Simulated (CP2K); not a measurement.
# CH6FInSi (SMILES F[CH]([SiH3])[InH2]): PM6

Aim: the vertical electron affinity of CH6FInSi at PM6, from 2 runs. 

The results are computed with CP2K 2026.2.

4 further runs of the same task are left out: 2 that didn't finish, 2 set aside as unsound or not needed.

### Step 1. The system as given

The species is CH6FInSi (10 atoms), meant as a singlet with charge 0. As SMILES, `F[CH]([SiH3])[InH2]`. Geometry: a GFN2-xTB relaxation, a rough one for these elements and not checked as a minimum.

Bond lengths: F1–C2 1.424 Å, C2–Si3 1.905 Å, C2–In4 2.240 Å, C2–H5 1.095 Å, Si3–H6 1.466 Å, Si3–H7 1.473 Å, Si3–H8 1.470 Å, In4–H9 1.753 Å, In4–H10 1.742 Å. Some angles: F1–C2–Si3 110.0°, F1–C2–In4 96.6°, Si3–C2–In4 116.5°, F1–C2–H5 104.9°, Si3–C2–H5 114.0°, In4–C2–H5 112.7°, C2–Si3–H6 109.8°, C2–Si3–H7 104.8°, C2–Si3–H8 108.4°, C2–In4–H9 122.4°.

### Step 2. Energy and gradient at PM6

molecule.xyz

```xyz
10

F     -1.686060     0.728770    -0.058940
C     -0.262510     0.728010    -0.020810
Si     0.344750    -0.074570     1.596910
In     0.043170    -0.452700    -1.900030
H      0.023140     1.778900    -0.130430
H     -0.244790     0.618280     2.746670
H      1.808610     0.085460     1.569060
H     -0.048050    -1.490860     1.587450
H     -0.054710     0.273040    -3.492510
H      0.076450    -2.194340    -1.897370
```

molecule.inp

```
&force_eval
    method Quickstep
    &dft
        &qs
            method PM6
            eps_default 1.0E-10
            &se
                &coulomb
                    cutoff [angstrom] 50
                    rc_range [angstrom] 0
                &end coulomb
                &exchange
                    cutoff [angstrom] 50
                    rc_range [angstrom] 0
                &end exchange
            &end se
        &end qs
        &poisson
            periodic NONE
            poisson_solver ANALYTIC
        &end poisson
        &scf
            scf_guess ATOMIC
            eps_scf 1.0E-06
            max_scf 40
            &ot
                minimizer DIIS
                preconditioner FULL_SINGLE_INVERSE
            &end ot
            &outer_scf
                eps_scf 1.0E-06
                max_scf 8
            &end outer_scf
        &end scf
        &print
            &moments
                periodic F
                reference COM
                max_moment 1
            &end moments
            &mo_cubes
                nlumo 3
                nhomo -1
                write_cube F
            &end mo_cubes
            &hirshfeld OFF
            &end hirshfeld
        &end print
    &end dft
    &subsys
        &cell
            abc 19.5 20 22.2
            periodic NONE
        &end cell
        &topology
            coord_file_name molecule.xyz
            coord_file_format XYZ
            &center_coordinates
            &end center_coordinates
        &end topology
    &end subsys
    &print
        &forces ON
        &end forces
    &end print
&end force_eval

&global
    project_name molecule
    run_type ENERGY_FORCE
    print_level MEDIUM
&end global
```

Run with:

```bash
$ OMP_NUM_THREADS=1 cp2k.psmp -i molecule.inp -o molecule.out
```

Log, cut to the lines that bear on the results:

```text
CP2K| version string:                                       CP2K version 2026.2
[...]
 GLOBAL| Method name                                                        CP2K
[...]
 GLOBAL| Run type                                                   ENERGY_FORCE
[...]
                             - Atoms:                                         10
[...]
                             - Spherical basis functions:                     27
[...]
 Number of electrons:                                                         24
[...]
     1 OT DIIS     0.80E-01    0.0     0.33287411       -25.5048843988 -2.55E+01
[...]
     6 OT DIIS     0.80E-01    0.0     0.00000092       -29.3904728476 -1.93E-10
  *** SCF run converged in     6 steps ***
  Core-core repulsion energy [eV]:                           1231.07099031955613
  Core Hamiltonian energy [eV]:                             -1284.07021796735125
  Two-electron integral energy [eV]:                        -1493.51242146979280
  Electronic energy [eV]:                                   -2030.82642870224777
  Total energy [eV]:                                         -799.75543838269164
  Atomic reference energy [eV]:                               800.87676456367615
  Heat of formation [kcal/mol]:                                25.85839808050988
[...]
 SE_DIPOLE| Moment [Debye]         -1.77549909       0.63846741       0.98222848
 SE_DIPOLE| Derivative [a.u.]       0.00000000       0.00000000       0.00000000
 *** WARNING in qs_scf_post_se.F:140 :: Printing of MO cube files not ***
 *** implemented for Semi-Empirical method.                           ***
 ENERGY| Total FORCE_EVAL ( QS ) energy [hartree]            -29.390472847717703
 FORCES| Atomic forces [hartree/bohr]
 FORCES|   Atom     x               y               z               |f|
 FORCES|      1  3.07815740E-02  3.21575791E-04  1.89530339E-03   3.08415448E-02
 FORCES|      2 -2.93138624E-02 -1.80988677E-02 -4.85451564E-03   3.47913475E-02
 FORCES|      3 -7.81658910E-03  7.04850033E-03 -2.98531918E-02   3.16542807E-02
 FORCES|      4 -4.78486268E-03  4.39257728E-02  6.32577327E-02   7.71615784E-02
 FORCES|      5  3.59339079E-03  6.10532761E-04 -4.52147393E-03   5.80766168E-03
 FORCES|      6 -2.46974588E-04  1.42995568E-03  5.20322627E-03   5.40178983E-03
 FORCES|      7  3.42127721E-03 -1.20919238E-03  2.12687110E-03   4.20605096E-03
 FORCES|      8  1.03854333E-03 -4.18963819E-03  2.42956451E-03   4.95322361E-03
 FORCES|      9 -3.08365383E-04  2.41708958E-02 -4.05121932E-02   4.71758953E-02
 FORCES|     10  3.63586881E-03 -5.40095350E-02  4.82867667E-03   5.43467159E-02
 FORCES| Sum    -1.99493200E-16 -1.11022302E-16  2.49800181E-16
 FORCES| Total atomic force                                       3.38413384E-16
[...]
```

Run time: 1.5 s. Hardware: 1 thread of Intel Xeon Platinum 8488C (Sapphire Rapids), shared host; peak memory 0.19 GiB.

### Step 3. The doublet anion at the same level

molecule.xyz is that of step 2.

job.inp

```
&GLOBAL
  PROJECT job
  RUN_TYPE ENERGY_FORCE
  PRINT_LEVEL MEDIUM
&END GLOBAL
&FORCE_EVAL
  METHOD QUICKSTEP
  &DFT
    CHARGE -1
    MULTIPLICITY 2
    LSD T
    &QS
      METHOD PM6
      EPS_DEFAULT 1.0E-10
      &SE
        &COULOMB
          CUTOFF [angstrom] 50
          RC_RANGE [angstrom] 0
        &END COULOMB
        &EXCHANGE
          CUTOFF [angstrom] 50
          RC_RANGE [angstrom] 0
        &END EXCHANGE
      &END SE
    &END QS
    &POISSON
      PERIODIC NONE
      POISSON_SOLVER ANALYTIC
    &END POISSON
    &SCF
      SCF_GUESS ATOMIC
      EPS_SCF 1.0E-06
      MAX_SCF 40
      &OT ON
        MINIMIZER CG
        PRECONDITIONER FULL_SINGLE_INVERSE
      &END OT
      &OUTER_SCF
        EPS_SCF 1.0E-06
        MAX_SCF 10
      &END OUTER_SCF
    &END SCF
    &PRINT
      &MOMENTS
        PERIODIC F
        REFERENCE COM
        MAX_MOMENT 1
      &END MOMENTS
      &MO_CUBES
        NLUMO 3
        NHOMO -1
        WRITE_CUBE F
      &END MO_CUBES
      &HIRSHFELD OFF
      &END HIRSHFELD
    &END PRINT
  &END DFT
  &SUBSYS
    &CELL
      ABC [angstrom] 19.5 20 22.2
      PERIODIC NONE
    &END CELL
    &TOPOLOGY
      COORD_FILE_NAME molecule.xyz
      COORD_FILE_FORMAT XYZ
      &CENTER_COORDINATES
      &END CENTER_COORDINATES
    &END TOPOLOGY
  &END SUBSYS
  &PRINT
    &FORCES ON
    &END FORCES
  &END PRINT
&END FORCE_EVAL
```

Run with:

```bash
$ OMP_NUM_THREADS=1 cp2k.psmp -i job.inp > job.out 2>&1
```

Log, cut to the lines that bear on the results:

```text
CP2K| version string:                                       CP2K version 2026.2
[...]
 GLOBAL| Method name                                                        CP2K
[...]
 GLOBAL| Run type                                                   ENERGY_FORCE
[...]
                             - Atoms:                                         10
[...]
                             - Spherical basis functions:                     27
[...]
 Number of electrons:                                                         13
[...]
     1 OT CG       0.80E-01    0.0     0.15278494       -25.5590546118 -2.56E+01
[...]
    31 OT CG       0.44E+00    0.0     0.00000092       -29.3852230932 -2.18E-10
  *** SCF run converged in    31 steps ***
  Core-core repulsion energy [eV]:                           1231.07099031955613
  Core Hamiltonian energy [eV]:                             -1307.27323437406881
  Two-electron integral energy [eV]:                        -1446.82068248944165
  Electronic energy [eV]:                                   -2030.68357561878952
  Total energy [eV]:                                         -799.61258529923339
  Atomic reference energy [eV]:                               800.87676456367615
  Heat of formation [kcal/mol]:                                29.15266870553692
[...]
 SE_DIPOLE| Moment [Debye]          0.27714237       0.50514758      11.72768765
 SE_DIPOLE| Derivative [a.u.]       0.00000000       0.00000000       0.00000000
 *** WARNING in qs_scf_post_se.F:140 :: Printing of MO cube files not ***
 *** implemented for Semi-Empirical method.                           ***
 ENERGY| Total FORCE_EVAL ( QS ) energy [hartree]            -29.385223093245379
[...]
```

Run time: 2.8 s. Hardware: 1 thread of Intel Xeon Platinum 8488C (Sapphire Rapids), shared host; peak memory 0.19 GiB.

### Step 4. Results

At PM6:

| quantity | value |
| --- | --- |
| singlet CH6FInSi: total energy | -29.39047 Eh |
| singlet CH6FInSi: dipole moment | 2.13 D |
| singlet CH6FInSi: heat of formation at this unrelaxed shape | 25.9 kcal/mol |
| singlet CH6FInSi: largest force on an atom | 3.968 eV/Å |
| doublet anion: total energy | -29.38522 Eh |
| doublet anion: heat of formation at this unrelaxed shape | 29.2 kcal/mol |
| doublet anion: largest force on an atom | 4.320 eV/Å |
| vertical electron affinity (to the doublet anion) | -0.143 eV |

What this shows: The anion lies 0.14 eV (13.8 kJ/mol) above the neutral: the electron isn't bound at this level. The largest force (singlet CH6FInSi) is 3.97 eV/Å: the shape isn't a stationary point for this species at this level.
